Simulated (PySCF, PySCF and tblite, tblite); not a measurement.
# C6H10O: a path driven as ring inversion, and NMR exchange, part 4 of 4

PySCF and tblite. Atoms count from 0. The steps go on from the part before.

## Step 19: Single-point energy, saddle of leg 4: LC-wPBE/pcSseg-1

Job settings and geometry (Å):

```
{"job": {"kind": "sp", "xc": "LC-wPBE", "basis": "pcSseg-1", "pop": false}, "charge": 0, "multiplicity": 1}
O     -0.249468    -2.492503     1.083637
C     -0.129253    -1.443859     0.495623
C     -1.355273    -0.677102     0.049662
C     -1.193002     0.821779    -0.242784
C      0.178595     1.348036     0.162154
C      1.246542     0.476983    -0.486350
C      1.242293    -0.895393     0.173560
H     -1.705841    -1.197006    -0.847066
H     -2.118473    -0.846393     0.812245
H     -1.971303     1.380302     0.279443
H     -1.326957     1.003216    -1.311408
H      0.280355     2.386029    -0.158511
H      0.290395     1.316028     1.247979
H      1.034853     0.385945    -1.553869
H      2.234518     0.928790    -0.381293
H      1.785909    -0.859192     1.122315
H      1.756109    -1.635661    -0.445336
```

Output:

```text
coarse grid: 13808 points
cycle   1  E = -309.4384702193  dE =  1.462e+00  |g| = 8.668e-01  |ddm| = 3.567e+00
cycle   2  E = -309.3228440122  dE =  1.156e-01  |g| = 1.263e+00  |ddm| = 1.727e+00
cycle   3  E = -309.5947090915  dE = -2.719e-01  |g| = 5.470e-02  |ddm| = 1.081e+00
cycle   4  E = -309.5956180742  dE = -9.090e-04  |g| = 3.155e-02  |ddm| = 8.307e-02
cycle   5  E = -309.5958869687  dE = -2.689e-04  |g| = 7.534e-03  |ddm| = 4.064e-02
cycle   6  E = -309.5959103326  dE = -2.336e-05  |g| = 2.044e-03  |ddm| = 1.665e-02
cycle   7  E = -309.5959129203  dE = -2.588e-06  |g| = 7.056e-04  |ddm| = 7.611e-03
final grid: 132176 points
cycle   8  E = -309.6606379353  dE = -5.656e-05  |g| = 5.586e-03  |ddm| = 2.882e-02
cycle   9  E = -309.6606376201  dE =  3.152e-07  |g| = 6.237e-03  |ddm| = 8.559e-03
cycle  10  E = -309.6606448211  dE = -7.201e-06  |g| = 8.928e-04  |ddm| = 4.573e-03
cycle  11  E = -309.6606450136  dE = -1.925e-07  |g| = 2.700e-04  |ddm| = 6.376e-04
cycle  12  E = -309.6606450306  dE = -1.700e-08  |g| = 3.134e-05  |ddm| = 3.541e-04
cycle  13  E = -309.6606450311  dE = -4.445e-10  |g| = 1.120e-05  |ddm| = 9.276e-05
converged SCF energy = -309.6606450311
```

Run time: 23 s. Hardware: 1 thread of Arm Neoverse V1, shared host; peak memory 0.62 GiB.

Key values: HOMO -9.69 eV, LUMO 2.04 eV; dipole 3.17 D.

**Single-point energy, saddle of leg 1: LC-wPBE/pcSseg-1**

Job settings and geometry (Å):

```
{"job": {"kind": "sp", "xc": "LC-wPBE", "basis": "pcSseg-1", "pop": false}, "charge": 0, "multiplicity": 1}
O     -0.511838    -2.673545    -0.192866
C     -0.304384    -1.501207     0.013042
C     -1.450041    -0.516657     0.074617
C     -1.037593     0.939508     0.243464
C      0.197416     1.212367    -0.605126
C      1.385584     0.486895     0.014628
C      1.108011    -1.006884     0.238174
H     -2.011060    -0.644250    -0.855881
H     -2.116389    -0.836810     0.879864
H     -0.806679     1.150136     1.289882
H     -1.863956     1.588785    -0.051167
H      0.027010     0.857356    -1.623683
H      0.406030     2.282463    -0.649665
H      2.262376     0.601932    -0.624430
H      1.617034     0.963643     0.969580
H      1.344821    -1.280653     1.270777
H      1.753659    -1.623078    -0.391209
```

Output:

```text
coarse grid: 13808 points
cycle   1  E = -309.4387337644  dE =  1.462e+00  |g| = 8.668e-01  |ddm| = 3.567e+00
cycle   2  E = -309.3231040376  dE =  1.156e-01  |g| = 1.263e+00  |ddm| = 1.728e+00
cycle   3  E = -309.5949908190  dE = -2.719e-01  |g| = 5.470e-02  |ddm| = 1.083e+00
cycle   4  E = -309.5958996207  dE = -9.088e-04  |g| = 3.155e-02  |ddm| = 8.315e-02
cycle   5  E = -309.5961684816  dE = -2.689e-04  |g| = 7.533e-03  |ddm| = 4.071e-02
cycle   6  E = -309.5961928513  dE = -2.437e-05  |g| = 2.045e-03  |ddm| = 1.669e-02
cycle   7  E = -309.5961952894  dE = -2.438e-06  |g| = 7.063e-04  |ddm| = 7.625e-03
final grid: 132176 points
cycle   8  E = -309.6606394183  dE = -5.755e-05  |g| = 5.453e-03  |ddm| = 2.900e-02
cycle   9  E = -309.6606388125  dE =  6.058e-07  |g| = 6.015e-03  |ddm| = 8.322e-03
cycle  10  E = -309.6606457959  dE = -6.983e-06  |g| = 8.905e-04  |ddm| = 4.447e-03
cycle  11  E = -309.6606459281  dE = -1.322e-07  |g| = 2.714e-04  |ddm| = 6.368e-04
cycle  12  E = -309.6606459449  dE = -1.683e-08  |g| = 3.125e-05  |ddm| = 3.602e-04
cycle  13  E = -309.6606459454  dE = -4.520e-10  |g| = 1.165e-05  |ddm| = 9.595e-05
converged SCF energy = -309.6606459454
```

It took 23 s on 1 thread of Arm Neoverse V1, shared host; peak memory 0.63 GiB.

In short: HOMO -9.69 eV, LUMO 2.04 eV; dipole 3.17 D.

## Step 20: Single-point energy, minimum 1: LC-wPBE/pcSseg-1

Job settings and geometry (Å):

```
{"job": {"kind": "sp", "xc": "LC-wPBE", "basis": "pcSseg-1", "pop": false}, "charge": 0, "multiplicity": 1}
O     -0.312207    -2.579641    -0.637558
C     -0.237547    -1.490021    -0.127787
C     -1.429599    -0.569368     0.011908
C     -1.021587     0.866472     0.327384
C      0.166832     1.243559    -0.551565
C      1.405437     0.425909    -0.166501
C      1.036256    -0.931086     0.454868
H     -2.001446    -0.615169    -0.917813
H     -2.071794    -0.977618     0.797025
H     -0.747289     0.967855     1.379005
H     -1.861628     1.537208     0.139464
H     -0.099023     1.044576    -1.592088
H      0.384017     2.308902    -0.463906
H      2.019456     0.260771    -1.052563
H      2.011591     0.981283     0.551643
H      0.862032    -0.806899     1.526421
H      1.846542    -1.648306     0.321946
```

Output:

```text
coarse grid: 13808 points
cycle   1  E = -309.4433662191  dE =  1.463e+00  |g| = 8.536e-01  |ddm| = 3.577e+00
cycle   2  E = -309.3338119986  dE =  1.096e-01  |g| = 1.239e+00  |ddm| = 1.666e+00
cycle   3  E = -309.5951775743  dE = -2.614e-01  |g| = 5.362e-02  |ddm| = 1.040e+00
cycle   4  E = -309.5960651925  dE = -8.876e-04  |g| = 3.095e-02  |ddm| = 8.552e-02
cycle   5  E = -309.5963252465  dE = -2.601e-04  |g| = 7.285e-03  |ddm| = 3.831e-02
cycle   6  E = -309.5963471634  dE = -2.192e-05  |g| = 1.994e-03  |ddm| = 1.591e-02
cycle   7  E = -309.5963494251  dE = -2.262e-06  |g| = 7.022e-04  |ddm| = 7.234e-03
final grid: 132176 points
cycle   8  E = -309.6614158424  dE = -5.718e-05  |g| = 5.905e-03  |ddm| = 3.048e-02
cycle   9  E = -309.6614150660  dE =  7.764e-07  |g| = 6.803e-03  |ddm| = 8.867e-03
cycle  10  E = -309.6614234390  dE = -8.373e-06  |g| = 8.758e-04  |ddm| = 4.727e-03
cycle  11  E = -309.6614235784  dE = -1.394e-07  |g| = 2.712e-04  |ddm| = 6.740e-04
cycle  12  E = -309.6614236100  dE = -3.160e-08  |g| = 3.310e-05  |ddm| = 3.555e-04
cycle  13  E = -309.6614236104  dE = -4.615e-10  |g| = 1.112e-05  |ddm| = 9.120e-05
converged SCF energy = -309.6614236104
```

It took 23 s on 1 thread of Arm Neoverse V1, shared host; peak memory 0.63 GiB.

Key values: HOMO -9.68 eV, LUMO 2.07 eV; dipole 3.24 D.

Single-point energy, minimum 2: LC-wPBE/pcSseg-1:

Job settings and geometry (Å):

```
{"job": {"kind": "sp", "xc": "LC-wPBE", "basis": "pcSseg-1", "pop": false}, "charge": 0, "multiplicity": 1}
O     -0.391585    -2.718369     0.468778
C     -0.223876    -1.542425     0.264647
C     -1.315553    -0.625393    -0.235059
C     -1.113966     0.796974     0.277689
C      0.195913     1.402138    -0.242832
C      1.266348     0.328376    -0.475143
C      1.097978    -0.844894     0.484761
H     -1.281106    -0.637957    -1.328158
H     -2.285299    -1.025573     0.065563
H     -1.104346     0.772644     1.369341
H     -1.956165     1.421422    -0.024422
H      0.014780     1.930750    -1.180198
H      0.557341     2.137240     0.478198
H      1.199559    -0.048676    -1.497725
H      2.259515     0.763884    -0.355061
H      1.112702    -0.487314     1.518233
H      1.907370    -1.569004     0.378110
```

Output:

```text
coarse grid: 13808 points
cycle   1  E = -309.4455989150  dE =  1.462e+00  |g| = 8.525e-01  |ddm| = 3.581e+00
cycle   2  E = -309.3368529217  dE =  1.087e-01  |g| = 1.236e+00  |ddm| = 1.646e+00
cycle   3  E = -309.5967904851  dE = -2.599e-01  |g| = 5.365e-02  |ddm| = 1.029e+00
cycle   4  E = -309.5976686968  dE = -8.782e-04  |g| = 3.093e-02  |ddm| = 8.467e-02
cycle   5  E = -309.5979247050  dE = -2.560e-04  |g| = 7.272e-03  |ddm| = 3.891e-02
cycle   6  E = -309.5979463190  dE = -2.161e-05  |g| = 1.984e-03  |ddm| = 1.558e-02
cycle   7  E = -309.5979485343  dE = -2.215e-06  |g| = 7.189e-04  |ddm| = 7.252e-03
final grid: 132176 points
cycle   8  E = -309.6625073546  dE = -6.365e-05  |g| = 5.591e-03  |ddm| = 3.110e-02
cycle   9  E = -309.6625074107  dE = -5.606e-08  |g| = 6.070e-03  |ddm| = 8.587e-03
cycle  10  E = -309.6625144532  dE = -7.043e-06  |g| = 9.402e-04  |ddm| = 4.372e-03
cycle  11  E = -309.6625146486  dE = -1.954e-07  |g| = 3.112e-04  |ddm| = 7.368e-04
cycle  12  E = -309.6625146298  dE =  1.874e-08  |g| = 3.624e-05  |ddm| = 3.786e-04
cycle  13  E = -309.6625146304  dE = -5.373e-10  |g| = 1.124e-05  |ddm| = 9.536e-05
converged SCF energy = -309.6625146304
```

Run time: 23 s. Hardware: 1 thread of Arm Neoverse V1, shared host; peak memory 0.63 GiB.

In short: HOMO -9.71 eV, LUMO 2.17 eV; dipole 3.26 D.

## Step 21: Single-point energy, saddle of leg 3: LC-wPBE/pcSseg-1

Job settings and geometry (Å):

```
{"job": {"kind": "sp", "xc": "LC-wPBE", "basis": "pcSseg-1", "pop": false}, "charge": 0, "multiplicity": 1}
O     -0.433712    -2.430805     1.174538
C     -0.206279    -1.450530     0.510409
C     -1.275341    -0.683857    -0.226315
C     -1.208318     0.815602     0.084441
C      0.218277     1.385736    -0.015110
C      1.210267     0.353325    -0.545306
C      1.185617    -0.886336     0.338166
H     -1.116119    -0.847708    -1.294926
H     -2.256249    -1.083069     0.035071
H     -1.597352     0.976499     1.090943
H     -1.873658     1.337478    -0.605308
H      0.227929     2.264144    -0.661861
H      0.554027     1.706974     0.972738
H      0.960262     0.087702    -1.574003
H      2.214907     0.780596    -0.552890
H      1.570009    -0.650902     1.334534
H      1.825734    -1.674850    -0.065119
```

Output:

```text
coarse grid: 13808 points
cycle   1  E = -309.4431122090  dE =  1.459e+00  |g| = 8.548e-01  |ddm| = 3.590e+00
cycle   2  E = -309.3332408162  dE =  1.099e-01  |g| = 1.240e+00  |ddm| = 1.661e+00
cycle   3  E = -309.5952064905  dE = -2.620e-01  |g| = 5.370e-02  |ddm| = 1.039e+00
cycle   4  E = -309.5960947393  dE = -8.882e-04  |g| = 3.091e-02  |ddm| = 8.482e-02
cycle   5  E = -309.5963534032  dE = -2.587e-04  |g| = 7.306e-03  |ddm| = 3.859e-02
cycle   6  E = -309.5963756113  dE = -2.221e-05  |g| = 2.000e-03  |ddm| = 1.581e-02
cycle   7  E = -309.5963778812  dE = -2.270e-06  |g| = 7.111e-04  |ddm| = 7.270e-03
final grid: 132176 points
cycle   8  E = -309.6614404942  dE = -5.968e-05  |g| = 5.574e-03  |ddm| = 3.063e-02
cycle   9  E = -309.6614405000  dE = -5.829e-09  |g| = 6.171e-03  |ddm| = 8.185e-03
cycle  10  E = -309.6614474512  dE = -6.951e-06  |g| = 9.004e-04  |ddm| = 4.394e-03
cycle  11  E = -309.6614476211  dE = -1.699e-07  |g| = 2.892e-04  |ddm| = 6.548e-04
cycle  12  E = -309.6614476404  dE = -1.927e-08  |g| = 3.472e-05  |ddm| = 3.711e-04
cycle  13  E = -309.6614476410  dE = -5.915e-10  |g| = 1.259e-05  |ddm| = 1.007e-04
converged SCF energy = -309.6614476410
```

Run time: 23 s. Hardware: 1 thread of Arm Neoverse V1, shared host; peak memory 0.63 GiB.

In short: HOMO -9.68 eV, LUMO 2.08 eV; dipole 3.25 D.

Single-point energy, minimum 3: LC-wPBE/pcSseg-1:

Job settings and geometry (Å):

```
{"job": {"kind": "sp", "xc": "LC-wPBE", "basis": "pcSseg-1", "pop": false}, "charge": 0, "multiplicity": 1}
O     -0.379238    -2.193913     1.477313
C     -0.179416    -1.363504     0.626917
C     -1.279804    -0.707315    -0.168918
C     -1.234287     0.825428    -0.054429
C      0.196700     1.352655     0.102797
C      1.194992     0.399718    -0.547128
C      1.210127    -0.906771     0.240978
H     -1.130588    -1.000482    -1.211002
H     -2.247301    -1.089176     0.158143
H     -1.831540     1.139963     0.802166
H     -1.693789     1.252667    -0.947641
H      0.275204     2.347817    -0.336995
H      0.444185     1.438601     1.163144
H      0.910080     0.222222    -1.585837
H      2.193908     0.839060    -0.549406
H      1.796528    -0.800833     1.156636
H      1.672769    -1.710353    -0.338437
```

Output:

```text
coarse grid: 13808 points
cycle   1  E = -309.4430662822  dE =  1.462e+00  |g| = 8.535e-01  |ddm| = 3.577e+00
cycle   2  E = -309.3335673241  dE =  1.095e-01  |g| = 1.238e+00  |ddm| = 1.664e+00
cycle   3  E = -309.5948327549  dE = -2.613e-01  |g| = 5.359e-02  |ddm| = 1.039e+00
cycle   4  E = -309.5957198085  dE = -8.871e-04  |g| = 3.094e-02  |ddm| = 8.542e-02
cycle   5  E = -309.5959775765  dE = -2.578e-04  |g| = 7.282e-03  |ddm| = 3.825e-02
cycle   6  E = -309.5959997664  dE = -2.219e-05  |g| = 1.992e-03  |ddm| = 1.588e-02
cycle   7  E = -309.5960017879  dE = -2.021e-06  |g| = 7.009e-04  |ddm| = 7.220e-03
final grid: 132176 points
cycle   8  E = -309.6614098968  dE = -5.771e-05  |g| = 5.976e-03  |ddm| = 3.093e-02
cycle   9  E = -309.6614090606  dE =  8.362e-07  |g| = 6.914e-03  |ddm| = 9.023e-03
cycle  10  E = -309.6614177886  dE = -8.728e-06  |g| = 8.771e-04  |ddm| = 4.796e-03
cycle  11  E = -309.6614179200  dE = -1.314e-07  |g| = 2.788e-04  |ddm| = 6.895e-04
cycle  12  E = -309.6614179387  dE = -1.872e-08  |g| = 3.353e-05  |ddm| = 3.620e-04
cycle  13  E = -309.6614179392  dE = -4.793e-10  |g| = 1.108e-05  |ddm| = 9.461e-05
converged SCF energy = -309.6614179392
```

Run time: 23 s. Hardware: 1 thread of Arm Neoverse V1, shared host; peak memory 0.63 GiB.

In short: HOMO -9.68 eV, LUMO 2.07 eV; dipole 3.24 D.

## Step 22: Second level: LC-wPBE/pcSseg-1 + D3(BJ)

Job settings and geometry (Å):

```
{"job": {"smiles": "O=C1CCCCC1", "charge": 0, "mult": 1, "motion": "ring", "what": "6-membered ring", "atoms": [1, 2, 3, 4, 5, 6], "ring": [1, 2, 3, 4, 5, 6], "study": "path", "level": {"kind": "nmr", "xc": "LC-wPBE", "basis": "pcSseg-1", "wide": true}, "fields": [200, 270, 600], "first": 5, "seed": 277, "kind": "pathvar"}, "charge": 0, "multiplicity": 1}
O     -0.443232    -2.288548     1.331221
C     -0.278086    -1.419463     0.513626
C     -1.404348    -0.573943    -0.034019
C     -1.091661     0.914531     0.140471
C      0.245896     1.262322    -0.502762
C      1.359897     0.426506     0.116991
C      1.075644    -1.067563    -0.058127
H     -1.512402    -0.799364    -1.097958
H     -2.334038    -0.837428     0.472546
H     -1.054535     1.149838     1.206417
H     -1.892449     1.508142    -0.304996
H      0.197596     1.070613    -1.577346
H      0.458700     2.323732    -0.361441
H      2.318358     0.670276    -0.345597
H      1.435339     0.654044     1.182610
H      1.843118    -1.668796     0.431582
H      1.069205    -1.312870    -1.123125
```

Output:

```text
stationary points (kcal/mol above the start)
  n  kind          group   xTB      DFT    lowest mode
  0  minimum      Cs       0.00     0.00      84.6
  1  saddle       C1       4.13     4.23    -103.4
  2  intermediate C1       3.03     3.63      62.8
  3  intermediate C2       2.54     2.94      59.2
  4  saddle       C1       3.15     3.64     -57.3
  5  intermediate C1       3.03     3.63      64.5
  6  saddle       C1       4.13     4.23    -103.6
  7  minimum      Cs       0.00     0.00      84.7

GFN2-xTB energies: T/K, barrier G, reaction G (kcal/mol), k forward, k back (1/s)
 150.00     3.73    -0.00   1.09e+07   1.09e+07
 200.00     3.80    -0.00   2.74e+08   2.73e+08
 250.00     3.88    -0.00   1.89e+09   1.89e+09
 298.15     3.98    -0.00   6.58e+09   6.57e+09
 350.00     4.09    -0.00   1.72e+10   1.71e+10
 400.00     4.22    -0.00   3.42e+10   3.42e+10
 500.00     4.51    -0.00   8.98e+10   8.97e+10

PBE/pcSseg-1 + D3(BJ) energies: T/K, barrier G, reaction G (kcal/mol), k forward, k back (1/s)
 150.00     3.97    -0.00   4.36e+06   4.34e+06
 200.00     4.04    -0.00   1.32e+08   1.32e+08
 250.00     4.12    -0.00   1.03e+09   1.03e+09
 298.15     4.22    -0.00   3.89e+09   3.88e+09
 350.00     4.33    -0.00   1.08e+10   1.08e+10
 400.00     4.46    -0.00   2.27e+10   2.27e+10
 500.00     4.75    -0.00   6.42e+10   6.41e+10

LC-wPBE/pcSseg-1 + D3(BJ) energies: T/K, barrier G, reaction G (kcal/mol), k forward, k back (1/s)
 150.00     3.83    -0.00   7.08e+06   7.04e+06
 200.00     3.89    -0.00    1.9e+08    1.9e+08
 250.00     3.98    -0.00   1.38e+09   1.37e+09
 298.15     4.07    -0.00   4.97e+09   4.96e+09
 350.00     4.19    -0.00   1.34e+10   1.34e+10
 400.00     4.32    -0.00   2.73e+10   2.73e+10
 500.00     4.61    -0.00   7.44e+10   7.43e+10
```

It took 6.2 min on 1 thread of Arm Neoverse V1, shared host; peak memory 0.83 GiB. This counts the runs that the step sums up.

Barriers by level (kcal/mol; entropies in cal/(mol K)). Zero-point and thermal terms come from xTB in every row. ΔG‡ leaves symmetry out; the rate counts equivalent paths (a factor of 2) and all 3 saddles; effective ΔG‡, where given, is the barrier that would give that rate by Eyring's equation alone:

| level | ΔE‡ | with zero-point | ΔH‡ | ΔS‡ | ΔG‡ (298 K) | ΔE of reaction | k at 298 K (1/s) | effective ΔG‡ |
| --- | --- | --- | --- | --- | --- | --- | --- | --- |
| GFN2-xTB | 4.14 | 3.69 | 3.36 | -2.1 | 3.98 | 0.00 | 6.6e+09 | 4.06 |
| PBE/pcSseg-1 + D3(BJ) | 4.38 | 3.93 | 3.60 | -2.1 | 4.22 | 0.00 | 3.9e+09 | 4.37 |
| LC-wPBE/pcSseg-1 + D3(BJ) | 4.23 | 3.79 | 3.46 | -2.1 | 4.07 | 0.00 | 5e+09 | 4.22 |

## Step 23: Summary of results

The summary covers parts 1 to 4.

```
                       quantity                              value
barrier (PBE/pcSseg-1 + D3(BJ))   ΔE‡ 4.4, ΔG‡(298 K) 4.2 kcal/mol
             barrier (GFN2-xTB)                   ΔE‡ 4.1 kcal/mol
                  rate at 298 K                        3.9e+09 s⁻¹
                end of the path  the start, renumbered or mirrored
           coalescence of ¹H H9                    92 K at 600 MHz
```

In words: The barrier is 4.4 kcal/mol at the DFT level (xTB: 4.1); with thermal terms and the count of paths the DFT value gives a rate of 3.9e+09 s⁻¹ at 298 K. An error of 1.4 kcal/mol changes that rate tenfold. The ¹H lines of H9 and its partners, 337 Hz apart at 600 MHz, merge at 92 K, so by this path alone the exchange at 298 K is fast for them; other paths were not followed. Low legs of the path were not refined. LC-wPBE/pcSseg-1 + D3(BJ) moves the barrier from 4.4 to 4.2 kcal/mol.
